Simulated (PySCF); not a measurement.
# TaO₂⁻: relaxation and vibrations of the singlet

The task is one start of a wider search on TaO₂⁻: the singlet, from a end-on start. It is relaxed, tested by its Hessian and followed downhill if it is a saddle.

The runs use PySCF 2.14.0; PBE0, basis Ta def2-SVPD with ECP60, O def2-SVPD, scalar-relativistic core potentials, no spin–orbit coupling, density fitting.

### Step 1. The starting structure

3 atoms, charge -1, spin multiplicity 1.

Bond lengths: Ta1–O2 2.153 Å, O2–O3 1.445 Å. Angles: Ta1–O2–O3 119.9°.

```xyz
3
charge -1 multiplicity 1
Ta    0.0000    0.0000    0.0000
O     0.0000    0.0000    2.1527
O     1.2528    0.0000    2.8727
```

### Step 2. First SCF at the start

The steps below are one call of a driver around PySCF. For each, scf.py gives the equivalent set-up of the SCF; relaxations use the driver's own optimiser. After this first run the driver tries any further starts and a stability analysis.

The input, scf.py:

```python
from pyscf import gto, scf, dft
mol = gto.M(atom='''
Ta     0.000000     0.000000     0.000000
O      0.000000     0.000000     2.152700
O      1.252800     0.000000     2.872700''',
    basis={'Ta': 'def2-SVPD', 'O': 'def2-SVPD'},
    ecp={'Ta': 'def2-SVPD'},
    charge=-1, spin=0)
mf = dft.RKS(mol, xc='PBE0')
mf.grids.atom_grid = (50, 194)
aux = {'Ta': 'def2-universal-JKFIT', 'O': 'def2-universal-JKFIT'}
mf = mf.density_fit(auxbasis=aux)
mf.conv_tol = 1e-08
mf.diis_space = 10
mf.max_cycle = 60
mf.init_guess = 'minao'
mf.verbose = 4
mf.kernel()
```

Run with:

```bash
$ OMP_NUM_THREADS=2 python axn.py task.json out
```

Output, cut to the lines that bear on the results:

```text
[... the frontier levels of the middle cycles are left out ...]
init E= -194.140123500773
  HOMO = -0.448814924667328  LUMO = -0.447000872709633  gap/eV = 0.04936
cycle= 1 E= -205.521907656694  delta_E= -11.4  |g|= 2.15  |ddm|=  8.1
  HOMO = 0.116601760053562  LUMO = 0.18704398318415  gap/eV = 1.91683
cycle= 2 E= -200.076508989226  delta_E= 5.45  |g|= 3.85  |ddm|= 33.6
  HOMO = 0.121974699182411  LUMO = 0.149208173028973  gap/eV = 0.74106
cycle= 3 E= -203.410981152796  delta_E= -3.33  |g|= 2.77  |ddm|= 30.9
cycle= 4 E= -206.786781507697  delta_E= -3.38  |g|= 0.686  |ddm|= 7.95
cycle= 5 E= -206.87490582341  delta_E= -0.0881  |g|= 0.482  |ddm|= 0.97
cycle= 6 E= -206.908990603638  delta_E= -0.0341  |g|= 0.373  |ddm|= 0.436
cycle= 7 E= -206.943244803282  delta_E= -0.0343  |g|= 0.0703  |ddm|= 0.318
cycle= 8 E= -206.943878427486  delta_E= -0.000634  |g|= 0.0619  |ddm|= 0.202
cycle= 9 E= -206.945118718668  delta_E= -0.00124  |g|= 0.00989  |ddm|= 0.0767
cycle= 10 E= -206.945165938368  delta_E= -4.72e-05  |g|= 0.00587  |ddm|= 0.0221
cycle= 11 E= -206.945197877015  delta_E= -3.19e-05  |g|= 0.00186  |ddm|= 0.0225
cycle= 12 E= -206.945209807699  delta_E= -1.19e-05  |g|= 0.00214  |ddm|= 0.0179
cycle= 13 E= -206.945216148691  delta_E= -6.34e-06  |g|= 0.00153  |ddm|= 0.0124
cycle= 14 E= -206.945220720045  delta_E= -4.57e-06  |g|= 0.000688  |ddm|= 0.017
cycle= 15 E= -206.945221189014  delta_E= -4.69e-07  |g|= 0.000252  |ddm|= 0.0048
cycle= 16 E= -206.945221263224  delta_E= -7.42e-08  |g|= 4.89e-05  |ddm|= 0.00205
cycle= 17 E= -206.945221267441  delta_E= -4.22e-09  |g|= 2.59e-05  |ddm|= 0.000582
  HOMO = -0.00485017964301804  LUMO = 0.0748629668976219  gap/eV = 2.16911
Extra cycle  E= -206.945221265987  delta_E= 1.45e-09  |g|= 8.24e-05  |ddm|= 0.000129
converged SCF energy = -206.945221265987
```

This step, with its further starts and checks, took 6.6 s on 2 threads of Arm Neoverse V2, shared host.

The starts that the driver tried:

```
                      start  energy (Eh)
    the minimal-basis guess  -206.945221
a thermally smeared density  -206.945069
      a smeared PBE density  -206.945069
```

The test of internal stability and the other starts found no lower closed-shell solution.

### Step 3. Relaxation: end-on start, singlet

The program finds Cs symmetry in the start, which this walk keeps. Threshold on the gradient: 0.0003 Eh/bohr, with a further test on the energy change.

Edit scf.py of step 2 so:

```diff
@@ -3,3 +3,3 @@
-Ta     0.000000     0.000000     0.000000
-O      0.000000     0.000000     2.152700
-O      1.252800     0.000000     2.872700''',
+Ta    -0.094105     0.000000    -0.377485
+O     -0.094105     0.000000     1.775215
+O      1.158695     0.000000     2.495215''',
@@ -16 +15,0 @@
-mf.init_guess = 'minao'
```

Energy and gradient, step by step:

```
step  energy (Eh)  change (kJ/mol)  largest symmetric gradient (Eh/bohr)
   0  -206.945221             0.00                               0.09687
   1  -206.977742           -85.38                               0.06725
   2  -206.987878          -111.99                               0.02411
   3  -206.988544          -113.74                               0.01646
   4  -206.988903          -114.69                               0.00189
   5  -206.988959          -114.83                               0.00239
   6  -206.989061          -115.10                               0.00335
   7  -206.989245          -115.58                               0.00461
   8  -206.989559          -116.41                               0.00618
   9  -206.990053          -117.71                               0.00795
  10  -206.990753          -119.54                               0.00964
  11  -206.991622          -121.82                               0.01090
  12  -206.992567          -124.31                               0.01146
  13  -206.994133          -128.42                               0.03376
  14  -206.996761          -135.32                               0.00821
  15  -206.997599          -137.52                               0.00584
  16  -206.998326          -139.43                               0.00334
  17  -206.998360          -139.51                               0.00089
  18  -206.998362          -139.52                               0.00024
```

The walk took 23 s.

Positions (Å) and forces (eV/Å) along the way:

```
step 0
Ta  -0.094   0.000  -0.377   0.248   0.000   4.981
O   -0.094   0.000   1.775   1.534   0.000  -3.530
O    1.159   0.000   2.495  -1.782   0.000  -1.451
step 1
Ta  -0.084   0.000  -0.261   0.167   0.000   3.458
O   -0.054   0.000   1.705   0.059   0.000  -3.123
O    1.109   0.000   2.449  -0.225   0.000  -0.335
step 9
Ta  -0.128   0.000  -0.202  -0.151   0.000   0.098
O    0.026   0.000   1.598   0.407   0.000  -0.178
O    1.073   0.000   2.496  -0.256   0.000   0.080
step 18
Ta  -0.314   0.000  -0.204  -0.002   0.000  -0.007
O    0.383   0.000   1.434   0.005   0.000   0.012
O    0.902   0.000   2.663  -0.003   0.000  -0.005
```

End point (C∞v, 18 steps, 139.5 kJ/mol gained): O–O 1.334 Å, Ta–O 1.780 Å; O–O–Ta 179.8°.

### Step 4. Frequencies

The point is checked on the finer grid, and tightened if its gradient asks for it. The Hessian and the dipole derivatives come from central differences of analytic gradients, with steps of 0.02 bohr.

Edit scf.py of step 3 so:

```diff
@@ -3,3 +3,3 @@
-Ta    -0.094105     0.000000    -0.377485
-O     -0.094105     0.000000     1.775215
-O      1.158695     0.000000     2.495215''',
+Ta    -0.143714    -0.000000    -0.338448
+O      0.552118     0.000000     1.300242
+O      1.073517     0.000000     2.528141''',
@@ -10 +10 @@
-mf.grids.atom_grid = (50, 194)
+mf.grids.atom_grid = (75, 302)
@@ -13 +13 @@
-mf.conv_tol = 1e-08
+mf.conv_tol = 1e-10
```

The driver hands on the density of the step before, so the log starts near convergence.

Log of the central SCF (cycles and frontier levels):

```text
init E= -206.9983940574
  HOMO = 0.0228157796207249  LUMO = 0.0976863185552979  gap/eV = 2.03733
cycle= 1 E= -206.998394057309  delta_E= 9.17e-11  |g|= 2.03e-05  |ddm|= 3.14e-05
  HOMO = 0.0228207751338836  LUMO = 0.0976888314531544  gap/eV = 2.03726
cycle= 2 E= -206.998394056191  delta_E= 1.12e-09  |g|= 6.93e-05  |ddm|= 0.0001
  HOMO = 0.0228172634540016  LUMO = 0.0976870305608172  gap/eV = 2.03731
cycle= 3 E= -206.998394057413  delta_E= -1.22e-09  |g|= 1.06e-06  |ddm|= 7.57e-05
  HOMO = 0.0228170718384035  LUMO = 0.0976869521581537  gap/eV = 2.03731
cycle= 4 E= -206.998394057414  delta_E= -1.14e-12  |g|= 1.29e-07  |ddm|= 2.09e-06
  HOMO = 0.0228170816024758  LUMO = 0.0976869586668692  gap/eV = 2.03731
Extra cycle  E= -206.998394057405  delta_E= 9.27e-12  |g|= 2.79e-07  |ddm|= 3.48e-07
converged SCF energy = -206.998394057405
```

The whole step took 15 s.

Geometry: C∞v; O–O 1.334 Å, Ta–O 1.780 Å; O–O–Ta 180.0°.

Modes, for the most abundant isotopes:

| symmetry | ω (cm⁻¹) | IR (km/mol) | μ (u) |
| --- | --- | --- | --- |
| π | 203 | 0.4 | 16.17 |
| σ+ | 546 | 57.2 | 18.28 |
| σ+ | 1166 | 140 | 16.19 |

No imaginary mode, so this is a minimum.

Constants and moments:

* Dipole moment about the centre of mass: 5.28 D
* Highest occupied level: 0.62 eV
* Lowest empty level: 2.66 eV
* Rotational constants: 0.09522 cm⁻¹
* Zero-point energy: 12.7 kJ/mol
* Principal polarisabilities: 127.8, 127.8, 153.8 bohr³
* Principal traceless quadrupole moments about the centre of mass: -19.19, 9.60, 9.60 D Å
* Entropy at 298.15 K and 1 bar: 268.1 J/(mol K)
* Heat capacity Cp at 298.15 K: 50.2 J/(mol K)
* Enthalpy at 298.15 K above 0 K: 12.15 kJ/mol
* Rotational symmetry number: 1

Populations by atom (charges in e):

```csv
atom,Mulliken,Löwdin,polar tensor,Mayer order to Ta1
Ta1,-0.45,0.14,-0.38,–
O2,-0.06,-0.80,0.17,1.13
O3,-0.49,-0.35,-0.79,0.28
```

Mulliken populations on Ta1 (outside its core potential): s 4.06, p 6.13, d 3.21, f 0.06.

### Step 5. The broken-symmetry singlet

A stability analysis found the closed shell of the lowest minimum unstable towards spin polarisation, so the unrestricted solution is followed.

The program finds C∞v symmetry in the start, which may break. The walk stops when the largest gradient is under 0.0003 Eh/bohr and the energy has settled too.

Edit scf.py of step 4 so:

```diff
@@ -3,3 +3,3 @@
-Ta    -0.143714    -0.000000    -0.338448
-O      0.552118     0.000000     1.300242
-O      1.073517     0.000000     2.528141''',
+Ta    -0.143701     0.000000    -0.338416
+O      0.552132     0.000000     1.300274
+O      1.073531     0.000000     2.528173''',
@@ -9,2 +9,2 @@
-mf = dft.RKS(mol, xc='PBE0')
-mf.grids.atom_grid = (75, 302)
+mf = dft.UKS(mol, xc='PBE0')
+mf.grids.atom_grid = (50, 194)
@@ -13 +13 @@
-mf.conv_tol = 1e-10
+mf.conv_tol = 1e-08
```

Energy and gradient, step by step:

```
step  energy (Eh)  change (kJ/mol)  largest gradient (Eh/bohr)
   0  -207.018799             0.00                     0.00157
   1  -207.018804            -0.01                     0.00016
   2  -207.018804            -0.01                     0.00005
```

The walk took 3.9 s.

It settles in C∞v symmetry, 0.0 kJ/mol below the start, after 2 steps: O–O 1.336 Å, Ta–O 1.782 Å; O–O–Ta 179.9°.

### Step 6. Frequencies

As before: finer grid, then central differences.

Edit scf.py of step 5 so:

```diff
@@ -3,3 +3,3 @@
-Ta    -0.143701     0.000000    -0.338416
-O      0.552132     0.000000     1.300274
-O      1.073531     0.000000     2.528173''',
+Ta    -0.143897     0.000001    -0.338796
+O      0.552914    -0.000004     1.301800
+O      1.075083    -0.000008     2.531216''',
@@ -10 +10 @@
-mf.grids.atom_grid = (50, 194)
+mf.grids.atom_grid = (75, 302)
@@ -13 +13 @@
-mf.conv_tol = 1e-08
+mf.conv_tol = 1e-10
```

SCF at the final geometry:

```text
init E= -207.01883780694
[... the frontier-level lines of each cycle are left out ...]
cycle= 1 E= -207.018837806579  delta_E= 3.62e-10  |g|= 3.06e-05  |ddm|= 4.62e-05
cycle= 2 E= -207.018837802086  delta_E= 4.49e-09  |g|= 0.000101  |ddm|= 0.00014
cycle= 3 E= -207.0188378071  delta_E= -5.01e-09  |g|= 5.19e-06  |ddm|= 0.000108
cycle= 4 E= -207.018837807126  delta_E= -2.55e-11  |g|= 2.13e-06  |ddm|= 5.83e-06
Extra cycle  E= -207.018837807171  delta_E= -4.51e-11  |g|= 2.22e-06  |ddm|= 1.49e-05
converged SCF energy = -207.018837807171  <S^2> = 1.0008239  2S+1 = 2.2368048
```

The whole step took 26 s on 2 threads of Arm Neoverse V2, shared host.

Geometry: C∞v; O–O 1.336 Å, Ta–O 1.782 Å; O–O–Ta 180.0°.

Harmonic modes (main isotopes):

```
ω (cm⁻¹)  IR (km/mol)  μ (u)
     200          0.2  16.17
     200          0.2  16.17
     544         58.7  18.28
    1162          134  16.19
```

All wavenumbers are real: a minimum.

The SCF density has lower symmetry than the nuclear frame, so the modes carry no labels; pairs that should be degenerate can split.

Constants and moments:

```yaml
Dipole_moment_about_the_centre_of_mass: 5.33 D
Highest_occupied_level: 0.11 eV
Lowest_empty_level: 2.68 eV
Rotational_constants: 0.09498 cm⁻¹
Zero-point_energy: 12.6 kJ/mol
Principal_polarisabilities: 126.0, 126.6, 157.9 bohr³
Principal_traceless_quadrupole_moments_about_the_centre_of_mass: -19.76, 9.88, 9.88 D Å
Entropy_at_298.15_K_and_1_bar: 268.3 J/(mol K)
Heat_capacity_Cp_at_298.15_K: 50.3 J/(mol K)
Enthalpy_at_298.15_K_above_0_K: 12.18 kJ/mol
Rotational_symmetry_number: 1
Spin_squared_⟨S²⟩: 1.001
```

Populations by atom (charges in e):

```csv
atom,Mulliken,Löwdin,polar tensor,spin (Mulliken),Mayer order to Ta1
Ta1,-0.44,0.15,-0.37,0.00,–
O2,-0.06,-0.80,0.16,0.00,1.11
O3,-0.50,-0.35,-0.79,0.00,0.27
```

Mulliken populations on Ta1 (outside its core potential): s 4.06, p 6.13, d 3.19, f 0.06.

### Step 7. The points found, side by side

| spin | group | bonds | imaginary modes (cm⁻¹) | ΔE (kJ/mol) | with zero-point energy |
| --- | --- | --- | --- | --- | --- |
| broken-symmetry (Ms = 0) | C∞v (density of lower symmetry) | O–O 1.336 Å, Ta–O 1.782 Å | none | 0.0 | 0.0 |
| singlet | C∞v | O–O 1.334 Å, Ta–O 1.780 Å | none | 53.7 | 53.7 |

### Step 8. Summary of results

```
                                          quantity                                     value
                                           minimum             broken-symmetry (Ms = 0), C∞v
                                          geometry  O–O 1.336 Å, Ta–O 1.782 Å; O–O–Ta 180.0°
                                wavenumbers (cm⁻¹)                       200, 200, 544, 1162
                    dipole moment (centre of mass)                                    5.33 D
highest occupied, lowest empty level (either spin)                             0.11, 2.68 eV
                        polar-tensor charge of Ta1                                   -0.37 e
                                 zero-point energy                               12.6 kJ/mol
                               entropy at 298.15 K                           268.3 J/(mol K)
                                              ⟨S²⟩                                     1.001
```

From Cs at the start the molecule goes to a C∞v minimum. The determinant is spin-contaminated (⟨S²⟩ = 1.00 against 0.00), so it is no pure spin state. In the infrared the band at 1162 cm⁻¹ leads. Other starts or spin states, not run here, may lie lower. The determinant is spin-contaminated (⟨S²⟩ = 1.00, pure value 0.00). The SCF density has lower symmetry than the nuclear frame. The highest occupied level lies above zero: either self-interaction error lifts it or the extra electron is not bound, and the basis holds it in place. Spin–orbit coupling, left out here, can matter for elements this heavy.

The search up to here took 77 s.
